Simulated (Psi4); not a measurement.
**Na2Cl2 ((NaCl)2 ring) at revPBE0-D3(0)/def2-SVPD (density fitting)**

Aim: the electrostatic solvation energy at fixed shape (C-PCM, chlorobenzene) of Na2Cl2 ((NaCl)2 ring) at revPBE0-D3(0)/def2-SVPD (density fitting), from 2 runs. The job is set up through a Python script.

The results are computed with Psi4 1.11.

4 further runs of the same task are left out: 2 that didn't finish, 2 set aside as unsound or not needed.

**1. The molecule**

Na2Cl2 has 4 atoms, charge 0, and is taken as a singlet. The shape comes from GFN2-xTB, which is rough for such elements, and wasn't checked as a minimum.

Bond lengths: Na1–Cl2 2.406 Å, Cl2–Na3 2.406 Å, Na1–Cl4 2.401 Å, Na3–Cl4 2.399 Å. Angles: Na1–Cl2–Na3 89.1°, Cl2–Na1–Cl4 90.7°, Cl2–Na3–Cl4 90.8°, Na1–Cl4–Na3 89.4°.

**2. Energy and one-electron properties at revPBE0-D3(0)/def2-SVPD (density fitting)**

File cl2na2.xyz:

```xyz
4
Cl2Na2
Na    -1.543740     0.058990    -0.680060
Cl    -0.677630    -0.465550     1.502420
Na     1.544350    -0.056800     0.676320
Cl     0.677030     0.463360    -1.498690
```

File cl2na2.py:

```python
import psi4

psi4.set_memory('1600 MB')
psi4.set_num_threads(1)
psi4.set_output_file('psi4.out', False)

with open('cl2na2.xyz') as f:
    atoms = ''.join(f.readlines()[2:])
geom = psi4.geometry('0 1\n' + atoms + 'symmetry c1\nno_reorient\nno_com')

psi4.set_options({
    'basis': 'def2-SVPD',
    'reference': 'rks',
    'scf_type': 'mem_df',
})

e, wfn = psi4.energy('revpbe0-d3zero', return_wfn=True)
psi4.oeprop(wfn, 'DIPOLE', 'MULTIPOLE(3)')
print(f'total energy {e:.8f} hartree = {e * 27.211386:.5f} eV')
```

Launch:

```sh
$ python cl2na2.py
```

psi4.out:

```text
[...]
  Running in c1 symmetry.
[...]
  Nuclear repulsion =  228.407911923602512
[...]
  Multiplicity = 1
[...]
  Nalpha       = 28
  Nbeta        = 28
[...]
    Number of basis functions: 90
[...]
   @DF-RKS iter   1: -1244.41117826057121   -4.16872e-01   5.65179e-03 DIIS/ADIIS
[...]
   @DF-RKS iter   6: -1244.56809682090602   -4.02879e-07   4.66055e-07 DIIS
[...]
    Orbital Energies [Eh]
    ---------------------
    Doubly Occupied:
       1A   -101.604564     2A   -101.604286     3A    -38.570076
       4A    -38.569807     5A     -9.444213     6A     -9.443862
       7A     -7.175765     8A     -7.175418     9A     -7.174678
      10A     -7.174668    11A     -7.174330    12A     -7.174327
      13A     -2.256210    14A     -2.256005    15A     -1.167092
      16A     -1.166774    17A     -1.166531    18A     -1.165630
      19A     -1.165582    20A     -1.165106    21A     -0.741924
      22A     -0.733983    23A     -0.299472    24A     -0.292787
      25A     -0.282457    26A     -0.275286    27A     -0.264206
      28A     -0.254664
[...]
  @DF-RKS Final Energy: -1244.56809682090602
   => Energetics <=
    Nuclear Repulsion Energy =            228.4079119236025122
    One-Electron Energy =               -2186.1150695097221615
    Two-Electron Energy =                 777.6617773347496723
    DFT Exchange-Correlation Energy =     -64.5199800131094605
    Empirical Dispersion Energy =          -0.0027365564266747
    VV10 Nonlocal Energy =                  0.0000000000000000
    Total Energy =                      -1244.5680968209060211
[...]
 Multipole Moments:
 ------------------------------------------------------------------------------------
     Multipole            Electronic (a.u.)      Nuclear  (a.u.)        Total (a.u.)
 ------------------------------------------------------------------------------------
 L = 1.  Multiply by 2.5417464519 to convert [e a0] to [Debye]
 Dipole X            :          0.0084248           -0.0065951            0.0018297
 Dipole Y            :          0.0310037           -0.0248310            0.0061727
 Dipole Z            :         -0.0537434            0.0420842           -0.0116592
 Magnitude           :                                                    0.0133187
[...]
```

Standard output:

```text
total energy -1244.56809682 hartree = -33866.42289 eV
```

It took 4.8 s on 1 thread of Intel Xeon 6975P-C (Granite Rapids), shared host; peak memory 0.43 GiB.

**3. Energy and one-electron properties at revPBE0-D3(0)/def2-SVPD (density fitting, C-PCM chlorobenzene)**

cl2na2.xyz is that of step 2.

File run.py:

```python
import psi4

psi4.set_memory(1600000000)
psi4.set_num_threads(1)
psi4.core.set_output_file('output.dat', False)

with open('cl2na2.xyz') as f:
    atoms = ''.join(f.readlines()[2:])
m = psi4.geometry('0 1\n' + atoms + 'symmetry c1\nno_reorient\nno_com')

psi4.set_options({
    'basis': 'def2-SVPD',
    'reference': 'rks',
    'scf_type': 'mem_df',
    'pcm': True,
})
psi4.pcm_helper("""
  Units = Angstrom
  Medium {
    SolverType = CPCM
    Solvent = Chlorobenzene
  }
  Cavity {
    Type = GePol
    RadiiSet = Bondi
    Scaling = True
    Area = 0.4
    Mode = Implicit
  }
""")

energy_value, wavefunction = psi4.energy("revpbe0-d3", molecule=m, return_wfn=True)
psi4.oeprop(wavefunction, "DIPOLE", "MULTIPOLE(3)")
print(f'total energy {energy_value:.8f} hartree = {energy_value * 27.211386:.5f} eV')
```

Launch:

```sh
$ python run.py
```

output.dat:

```text
[...]
  Running in c1 symmetry.
[...]
  Nuclear repulsion =  228.407911923602512
[...]
  Multiplicity = 1
[...]
  Nalpha       = 28
  Nbeta        = 28
[...]
    Number of basis functions: 90
[...]
   @DF-RKS iter   1: -1244.43246439767222   -4.31870e-01   5.64253e-03 ADIIS/DIIS
[...]
   @DF-RKS iter   6: -1244.58738137276509   -2.36835e-07   4.14051e-07 DIIS
[...]
    Orbital Energies [Eh]
    ---------------------
    Doubly Occupied:
       1A   -101.625142     2A   -101.625029     3A    -38.575773
       4A    -38.575542     5A     -9.464921     6A     -9.464740
       7A     -7.196253     8A     -7.196076     9A     -7.195539
      10A     -7.195449    11A     -7.195367    12A     -7.195273
      13A     -2.261263    14A     -2.261099    15A     -1.172292
      16A     -1.171795    17A     -1.171585    18A     -1.171058
      19A     -1.170761    20A     -1.170567    21A     -0.763367
      22A     -0.755653    23A     -0.322245    24A     -0.311820
      25A     -0.302188    26A     -0.297649    27A     -0.287171
      28A     -0.278696
[...]
  @DF-RKS Final Energy: -1244.58738137276509
   => Energetics <=
    Nuclear Repulsion Energy =            228.4079119236025122
    One-Electron Energy =               -2186.0250014551356799
    Two-Electron Energy =                 777.5777951688328358
    DFT Exchange-Correlation Energy =     -64.5249062508231219
    Empirical Dispersion Energy =          -0.0027365564266747
    VV10 Nonlocal Energy =                  0.0000000000000000
    PCM Polarization Energy =              -0.0204442028151516
    Total Energy =                      -1244.5873813727650941
[...]
 Multipole Moments:
 ------------------------------------------------------------------------------------
     Multipole            Electronic (a.u.)      Nuclear  (a.u.)        Total (a.u.)
 ------------------------------------------------------------------------------------
 L = 1.  Multiply by 2.5417464519 to convert [e a0] to [Debye]
 Dipole X            :          0.0088494           -0.0065951            0.0022542
 Dipole Y            :          0.0319186           -0.0248310            0.0070876
 Dipole Z            :         -0.0552303            0.0420842           -0.0131461
 Magnitude           :                                                    0.0151042
[...]
```

The script printed:

```text
total energy -1244.58738137 hartree = -33866.94765 eV
```

It took 6 s on 1 thread of Intel Xeon 6975P-C (Granite Rapids), shared host; peak memory 0.43 GiB.

**4. Summary of results**

At revPBE0-D3(0)/def2-SVPD (density fitting):

| quantity | value |
| --- | --- |
| gas phase: total energy | -1244.56810 Eh |
| gas phase: dipole moment | 0.03 D |
| gas phase: HOMO energy | -6.93 eV |
| gas phase: LUMO energy | -0.90 eV |
| gas phase: HOMO–LUMO gap | 6.03 eV |
| gas phase: dispersion energy | -7.18 kJ/mol |
| C-PCM, chlorobenzene: total energy | -1244.58738 Eh |
| C-PCM, chlorobenzene: dipole moment | 0.04 D |
| C-PCM, chlorobenzene: HOMO energy | -7.58 eV |
| C-PCM, chlorobenzene: LUMO energy | -0.66 eV |
| C-PCM, chlorobenzene: HOMO–LUMO gap | 6.92 eV |
| C-PCM, chlorobenzene: dispersion energy | -7.18 kJ/mol |
| C-PCM, chlorobenzene: solvent term in the energy | -53.7 kJ/mol |
| energy change from gas to solvent at fixed shape | -0.525 eV |

In words: The solvent model (C-PCM, chlorobenzene) lowers the energy by 0.52 eV (−50.6 kJ/mol) at the same shape. It holds the electrostatic part alone, without cavity or dispersion terms. 
